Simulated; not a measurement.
# ReBi3: candidate structures

Aim: relax 2 candidate structures of ReBi3 by the same steps and rank them by energy.

Method: DFT PBE, scalar-relativistic, plane waves, PAW.

1 further run of the same task is left out (it didn't finish).

### Step 1. Starting point

It takes space group Pm-3m (No. 221, cubic). Conventional cell: a = 4.706 Å, b = 4.706 Å, c = 4.706 Å, α = 90.00°, β = 90.00°, γ = 90.00°. Re (site symmetry m-3m) has 12 Bi at 3.33 Å as nearest neighbours. Bi (site symmetry 4/mmm) is surrounded by 4 Re at 3.33 Å and 8 Bi at 3.33 Å.

As a file:

```
CELL_PARAMETERS angstrom
4.70612 0.00000 0.00000
0.00000 4.70612 0.00000
0.00000 0.00000 4.70612
ATOMIC_POSITIONS crystal
Re 0.00000 0.00000 0.00000
Bi 0.00000 0.50000 0.50000
Bi 0.50000 0.00000 0.50000
Bi 0.50000 0.50000 0.00000
```

This is candidate A: Cu3Au (L1_2) type (Pm-3m, No. 221).

### Step 2. Probe: one point at the start (candidate A)

File input.yaml:

```yaml
crystal:
  lattice:
    - [4.7061216098, 0.0, 0.0]
    - [0.0, 4.7061216098, 0.0]
    - [0.0, 0.0, 4.7061216098]
  atoms:
    - { symbol: Re, position: [0.0, 0.0, 0.0] }
    - { symbol: Bi, position: [0.0, 0.5, 0.5] }
    - { symbol: Bi, position: [0.5, 0.0, 0.5] }
    - { symbol: Bi, position: [0.5, 0.5, 0.0] }
basis:
  ecutwfc: 420
kpoints:
  mp_grid: { grid: [4, 4, 4] }
hamiltonian:
  xc: pbe
scf:
  occupations: { method: gaussian, width: 0.1 }
  lower_state_search: "off"
output:
  forces: true
  stress: true
  eigenvalues: true
```

On the command line:

```sh
> dft run input.yaml --threads 1 --pin off --max-ram 2560MiB --backend cpu --events-out ev --progress --plain --runs-dir out
```

Output, cut to the lines that bear on the results:

```text
[...]
SCF converged after 6 iterations
Free energy (F): -48053.382379 eV
[...]
E sigma→0 (E₀):  -48053.358819 eV
Entropy (-TS):   -0.047120 eV (-11.780 meV/atom)
Fermi energy:    13.923716 eV
[...]
--- Forces (eV/Å), atoms counted from 1 ---
  atom   1  Re    -0.00000000    -0.00000000    -0.00000000
  atom   2  Bi     0.00000000    -0.00000000     0.00000000
  atom   3  Bi    -0.00000000    -0.00000000     0.00000000
  atom   4  Bi    -0.00000000    -0.00000000     0.00000000
[...]
--- Stress (GPa, compression-positive) ---
       -0.994777      -0.000000       0.000000
        0.000000      -0.994777       0.000000
        0.000000       0.000000      -0.994777
  P = ⅓ Tr σ = -0.9948 GPa (-9.948 kbar)
--- Band table (eV; the first three rows and the last of 10) ---
[...]
```

Run time: 3.7 s. Hardware: 1 thread of Arm Neoverse V1, shared host; peak memory 0.35 GiB.

Read-out: pressure -1.0 GPa, largest force 0.00 eV/Å, gap on this mesh none (metal). By this gap the next run takes a mesh of 10×10×10.

### Step 3. Relaxing cell and atoms (candidate A)

Edit input.yaml of step 2 so:

```diff
@@ -13,3 +13,3 @@
 kpoints:
-  mp_grid: { grid: [4, 4, 4] }
+  mp_grid: { grid: [10, 10, 10] }
 hamiltonian:
@@ -18,3 +18,2 @@
   occupations: { method: gaussian, width: 0.1 }
-  lower_state_search: "off"
 output:
@@ -23 +22,6 @@
   eigenvalues: true
+relax:
+  adjacent_minimum: "off"
+  f_tol: 0.01
+  max_steps: 80
+  cell: { stress_tol: 0.05 }
```

On the command line:

```sh
> dft run input.yaml --threads 1 --pin off --max-ram 2560MiB --backend cpu --events-out ev --progress --plain --runs-dir out
```

Output, cut to the lines that bear on the results:

```text
Warning: RAYON_NUM_THREADS=1 ignored (pool sized by the plan → 1); use --threads N
[...]
Pseudopotentials: kind: paw
Pseudopotential: Re, paw, valence charge 15, recommended cutoff 420 eV (normal), Re.paw
Pseudopotential: Bi, paw, valence charge 15, recommended cutoff 420 eV (normal), Bi.paw
Functional definition: PBE
[...]
Crystal: 4 atoms, lattice volume = 104.229 Å³
[...]
  cell:  # Å, volume = 103.2286 Å³
    - [4.691012815066005, 2.2469182684517753e-34, 0.0]
    - [-9.629649721936177e-35, 4.691012815066005, -3.209883240645393e-35]
    - [0.0, 0.0, 4.691012815066005]
  atoms:
    - { symbol: Re, position: [-2.071773989683568e-34, 1.0316240853962197e-34, 1.534647399757978e-35] }
    - { symbol: Bi, position: [1.8501026986026248e-34, 0.5, 0.5] }
    - { symbol: Bi, position: [0.5, -2.5577456662715628e-36, 0.5] }
    - { symbol: Bi, position: [0.5, 0.5, -1.8756801552678842e-35] }
```

It took 54 s on 1 thread of Arm Neoverse V1, shared host; peak memory 0.46 GiB.

The steps of the relaxation:

```
step  energy from step 1 (eV/cell)  largest force component (eV/Å)  pressure (GPa)  volume (Å³)
   1                        0.0000                          0.0000           -0.76       104.23
   2                       -0.0008                          0.0000            0.76       102.25
   3                       -0.0027                          0.0000           -0.01       103.23
   4                       -0.0024                          0.0000           -0.01       103.23
```

Step 1 is the start. Step 4 repeats the geometry before it on a plane-wave basis chosen anew for that cell, so its energy need not be comparable with the rows above.

|  | before | after | change |
| --- | --- | --- | --- |
| a (Å) | 4.706 | 4.691 | -0.3 % |
| b (Å) | 4.706 | 4.691 | -0.3 % |
| c (Å) | 4.706 | 4.691 | -0.3 % |
| volume (Å³/atom) | 26.06 | 25.81 | -1.0 % |
| shortest distance (Å) | 3.328 | 3.317 | -0.3 % |
| space group (0.01 Å) | Pm-3m | Pm-3m | same |

The run keeps the 48 symmetry operations of the start, so it could not have lowered the symmetry.

### Step 4. Candidate B: A15 type (Pm-3n, No. 223)

Symmetry: Pm-3n, No. 223, cubic system. Conventional cell: a = 6.046 Å, b = 6.046 Å, c = 6.046 Å, α = 90.00°, β = 90.00°, γ = 90.00°. Around Re (site symmetry m-3) lie 12 Bi at 3.38 Å. Bi (site symmetry -4m2) is surrounded by 2 Bi at 3.02 Å and 4 Re at 3.38 Å.

```
Re Bi
1.0
     6.04639    0.00000    0.00000
     0.00000    6.04639    0.00000
     0.00000    0.00000    6.04639
Re Bi
2 6
Direct
  0.00000 0.00000 0.00000
  0.50000 0.50000 0.50000
  0.00000 0.50000 0.25000
  0.00000 0.50000 0.75000
  0.25000 0.00000 0.50000
  0.75000 0.00000 0.50000
  0.50000 0.75000 0.00000
  0.50000 0.25000 0.00000
```

### Step 5. Probe: one point at the start (candidate B)

File input.yaml:

```yaml
crystal:
  lattice:
    - [6.0463884633, 0.0, 0.0]
    - [0.0, 6.0463884633, 0.0]
    - [0.0, 0.0, 6.0463884633]
  atoms:
    - { symbol: Re, position: [0.0, 0.0, 0.0] }
    - { symbol: Re, position: [0.5, 0.5, 0.5] }
    - { symbol: Bi, position: [0.0, 0.5, 0.25] }
    - { symbol: Bi, position: [0.0, 0.5, 0.75] }
    - { symbol: Bi, position: [0.25, 0.0, 0.5] }
    - { symbol: Bi, position: [0.75, 0.0, 0.5] }
    - { symbol: Bi, position: [0.5, 0.75, 0.0] }
    - { symbol: Bi, position: [0.5, 0.25, 0.0] }
basis:
  ecutwfc: 420
kpoints:
  mp_grid: { grid: [4, 4, 4] }
hamiltonian:
  xc: pbe
scf:
  occupations: { method: gaussian, width: 0.1 }
  lower_state_search: "off"
output:
  forces: true
  stress: true
  eigenvalues: true
```

On the command line:

```sh
> dft run input.yaml --threads 1 --pin off --max-ram 2560MiB --backend cpu --events-out ev --progress --plain --runs-dir out
```

Output, cut to the lines that bear on the results:

```text
Warning: RAYON_NUM_THREADS=1 ignored (pool sized by the plan → 1); use --threads N
[...]
[... 4 set-up lines as earlier in the session ...]
[...]
Crystal: 8 atoms, lattice volume = 221.049 Å³
[...]
  atom   5  Bi    -0.00000000    -0.00000000     0.00000000
  atom   6  Bi    -0.00000000     0.00000000     0.00000000
  atom   7  Bi     0.00000000     0.00000000     0.00000000
  atom   8  Bi    -0.00000000    -0.00000000     0.00000000
[...]
--- Stress (GPa, compression-positive) ---
       -5.085087      -0.000000       0.000000
        0.000000      -5.085087       0.000000
        0.000000       0.000000      -5.085087
  P = ⅓ Tr σ = -5.0851 GPa (-50.851 kbar)
--- Band table (eV; the first three rows and the last of 10) ---
[...]
```

Run time: 14 s. Hardware: 1 thread of Arm Neoverse V1, shared host; peak memory 0.5 GiB.

From the probe: pressure -5.1 GPa, largest force 0.00 eV/Å, gap on this mesh none (metal). With stress or forces this large, a rough relaxation on a coarse mesh goes ahead of the careful one.

(Part 1 of 4 ends here.)
